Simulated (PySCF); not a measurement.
# SnGeH6 (SMILES [GeH3][SnH3]): CCSD(T)/def2-SVP (core potential)

What is the energy change on altering one bond length of SnGeH6 at CCSD(T)/def2-SVP (core potential)? The job is set up through a Python script.

The results are computed with PySCF 2.14.0.

1 further run of the same task is left out (set aside as unsound or not needed).

### 1 The system as given

SnGeH6 has 8 atoms, charge 0, and is taken as a singlet. As SMILES, `[GeH3][SnH3]`. The coordinates come from a PBE0-D4/def2-TZVP relaxation.

Bond lengths: Ge1–Sn2 2.595 Å, Ge1–H3 1.538 Å, Ge1–H4 1.538 Å, Ge1–H5 1.538 Å, Sn2–H6 1.707 Å, Sn2–H7 1.707 Å, Sn2–H8 1.707 Å. Some angles: Ge1–Sn2–H6 110.4°, Ge1–Sn2–H7 110.5°, Ge1–Sn2–H8 110.4°, Sn2–Ge1–H3 110.4°, Sn2–Ge1–H4 110.4°, Sn2–Ge1–H5 110.4°, H6–Sn2–H7 108.5°, H6–Sn2–H8 108.5°, H7–Sn2–H8 108.5°, H3–Ge1–H4 108.5°.

### 2 The energy at CCSD(T)/def2-SVP (core potential)

Input file input.py:

```python
from pyscf import gto, scf, cc

mol = gto.M(
    atom='''
Ge  -0.754100   0.285800  -1.041300
Sn   0.751500  -0.290300   0.992300
H   -1.830800   1.307300  -0.639500
H   -1.453400  -0.978600  -1.567000
H    0.087500   0.886500  -2.179300
H   -0.187600  -0.932800   2.265200
H    1.931000  -1.444200   0.553800
H    1.547900   1.109100   1.560100
''',
    verbose=3,
    spin=0,
    max_memory=1860,
    basis='def2-svp',
    ecp={'Sn': 'def2-svp'},
    charge=0,
)

calc0 = scf.RHF(mol)
calc0.conv_tol = 1e-10
calc0.kernel()
if not calc0.converged:
    calc0 = calc0.newton().run(calc0.mo_coeff, calc0.mo_occ)

mycc = cc.CCSD(calc0, frozen=13)
mycc.kernel()
e_t = mycc.ccsd_t()
e_final = mycc.e_tot + e_t
print('Final energy', e_final)
```

On the command line:

```
OMP_NUM_THREADS=1 python input.py
```

The log of the run:

```text
converged SCF energy = -2291.91582462894
E(CCSD) = -2292.313203682898  E_corr = -0.3973790539550121
CCSD(T) correction = -0.0105789546825417
Final energy -2292.3237826375807
```

Run time: 16 s. Hardware: 1 thread of Intel Xeon 6975P-C (Granite Rapids), shared host; peak memory 0.42 GiB.

### 3 The distorted shape

Input file calc.py:

```python
from pyscf import gto, cc

system = gto.M(
    atom='''
Ge    -1.902198     0.199510    -1.322568
Sn     0.942973    -0.889161     2.520379
H     -3.936866     2.129865    -0.563276
H     -3.223684    -2.189860    -2.315997
H      0.165351     1.675242    -4.118280
H     -0.831668    -2.103311     4.925811
H      3.171905    -3.069716     1.691734
H      2.447951     1.755321     3.593365
''',
    spin=0,
    basis='def2-svp',
    unit='bohr',
    verbose=3,
    max_memory=1860,
    ecp={'Sn': 'def2-svp'},
)

mf = system.RHF()
mf.conv_tol = 1e-10
mf.kernel()
if not mf.converged:
    mf = mf.newton().run(mf.mo_coeff, mf.mo_occ)

mycc = cc.CCSD(mf, frozen=13)
mycc.kernel()
e_t = mycc.ccsd_t()
energy = mycc.e_tot + e_t
print('E(%s) = %.9f' % ('CCSD(T)', energy))
```

On the command line:

```
OMP_NUM_THREADS=1 python calc.py
```

The log of the run:

```text
converged SCF energy = -2291.87597821168
E(CCSD) = -2292.276100784499  E_corr = -0.4001225728165562
CCSD(T) correction = -0.0112264647172359
E(CCSD(T)) = -2292.287327249
```

Run time: 16 s. Hardware: 1 thread of Intel Xeon 6975P-C (Granite Rapids), shared host; peak memory 0.44 GiB.

### 4 What came out

At CCSD(T)/def2-SVP (core potential), 13 core orbitals frozen:

```
                                                          quantity           value
                                         first shape: total energy  -2292.32378 Eh
                 first shape: dipole moment (Hartree–Fock density)          0.10 D
                  first shape: HOMO energy (Hartree–Fock orbitals)       -10.28 eV
                  first shape: LUMO energy (Hartree–Fock orbitals)         3.28 eV
                first shape: HOMO–LUMO gap (Hartree–Fock orbitals)        13.56 eV
         first shape: correlation energy (13 core orbitals frozen)      -408.0 mEh
                                       first shape: (T) correction      -10.58 mEh
                                        first shape: T1 diagnostic           0.009
                                     distorted shape: total energy  -2292.28733 Eh
             distorted shape: dipole moment (Hartree–Fock density)          0.96 D
              distorted shape: HOMO energy (Hartree–Fock orbitals)       -10.26 eV
              distorted shape: LUMO energy (Hartree–Fock orbitals)         2.26 eV
            distorted shape: HOMO–LUMO gap (Hartree–Fock orbitals)        12.52 eV
     distorted shape: correlation energy (13 core orbitals frozen)      -411.3 mEh
                                   distorted shape: (T) correction      -11.23 mEh
                                    distorted shape: T1 diagnostic           0.011
energy change with the Ge1–H5 bond stretched from 1.538 to 1.999 Å        0.992 eV
```

In words: With the Ge1–H5 bond stretched from 1.538 to 1.999 Å the energy rises by 0.99 eV (22.9 kcal/mol). The first shape isn't relaxed at this level, so the change isn't measured from a minimum. Mulliken charges (first shape) of the mean-field density run from -0.15 on H6 to +0.52 on Sn2; they depend strongly on the basis. The triples (first shape) make up 2.6 % of the correlation energy. The triples (distorted shape) make up 2.7 % of the correlation energy.
